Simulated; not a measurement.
# CH9ClN2Si: the cost of one run

Method: UKS B3LYP/STO-3G.

### Step 1. The starting structure

Bond lengths: Si1–Cl2 2.494 Å, Si1–H3 1.452 Å, Si1–H4 1.451 Å, Si1–N5 1.726 Å, Si1–N7 2.122 Å, N7–C8 1.443 Å, N5–H9 1.006 Å, N5–H10 1.006 Å, N7–H11 1.011 Å, C8–H12 1.094 Å, C8–H13 1.089 Å, C8–H14 1.093 Å. Angles (14 of 22 angles, heavy atoms first): Cl2–Si1–N5 175.2°, Cl2–Si1–N7 74.0°, N5–Si1–N7 101.2°, Si1–N7–C8 117.7°, Cl2–Si1–H3 82.6°, Cl2–Si1–H4 82.8°, H3–Si1–N5 98.7°, H3–Si1–N7 106.0°, H4–Si1–N5 98.9°, H4–Si1–N7 104.3°, Si1–N5–H9 122.7°, Si1–N5–H10 123.0°, Si1–N7–H11 112.4°, C8–N7–H11 112.2°.

Coordinates:

```xyz
14

Si   -1.0577   -0.5744    0.5820
Cl    0.4573   -2.1910    1.7276
H    -1.1591   -1.6479   -0.3898
H    -1.4370   -0.2465    1.9433
N    -1.9874    0.6188   -0.2502
H     1.3547   -0.8398    1.0587
N     0.9023    0.2142    0.3790
C     1.4391    0.3411   -0.9545
H    -2.0363    0.6680   -1.2543
H    -2.2372    1.5028    0.1602
H     1.0395    1.0524    0.9266
H     0.8574    1.0631   -1.5360
H     1.3810   -0.6263   -1.4505
H     2.4832    0.6655   -0.9421
```

### Step 2. A restrained relaxation towards end A

Springs on the bonds that form and break draw the guess towards this end; the thresholds are loose.

File input.yaml:

```yaml
crystal:
  periodic: [false, false, false]
  atoms:
    - { symbol: Si, position_ang: [-1.0577, -0.5744, 0.582] }
    - { symbol: Cl, position_ang: [0.4573, -2.191, 1.7276] }
    - { symbol: H, position_ang: [-1.1591, -1.6479, -0.3898] }
    - { symbol: H, position_ang: [-1.437, -0.2465, 1.9433] }
    - { symbol: "N", position_ang: [-1.9874, 0.6188, -0.2502] }
    - { symbol: H, position_ang: [1.3547, -0.8398, 1.0587] }
    - { symbol: "N", position_ang: [0.9023, 0.2142, 0.379] }
    - { symbol: C, position_ang: [1.4391, 0.3411, -0.9545] }
    - { symbol: H, position_ang: [-2.0363, 0.668, -1.2543] }
    - { symbol: H, position_ang: [-2.2372, 1.5028, 0.1602] }
    - { symbol: H, position_ang: [1.0395, 1.0524, 0.9266] }
    - { symbol: H, position_ang: [0.8574, 1.0631, -1.536] }
    - { symbol: H, position_ang: [1.381, -0.6263, -1.4505] }
    - { symbol: H, position_ang: [2.4832, 0.6655, -0.9421] }
magnetization:
  spin_polarized: true
basis:
  gaussian: { orbitals: STO-3G }
hamiltonian:
  xc: b3lyp
relax:
  f_tol: 0.15
  max_steps: 25
  restrain:
    - { distance: [0, 6], at: 3.12, k: 30.0 }
    - { distance: [5, 1], at: 2.63, k: 30.0 }
    - { distance: [0, 1], at: 2.13, k: 30.0 }
    - { distance: [5, 6], at: 1.02, k: 30.0 }
```

Command:

```sh
dft run input.yaml --threads 1 --pin off --max-ram 2048MiB --backend cpu --events-out ev --progress --plain --runs-dir out
```

Q: Estimate wall time and peak memory on 1 thread of AMD EPYC 7R43 (Zen 3), shared host.

About 3.4 min, with a peak of 0.17 GiB.
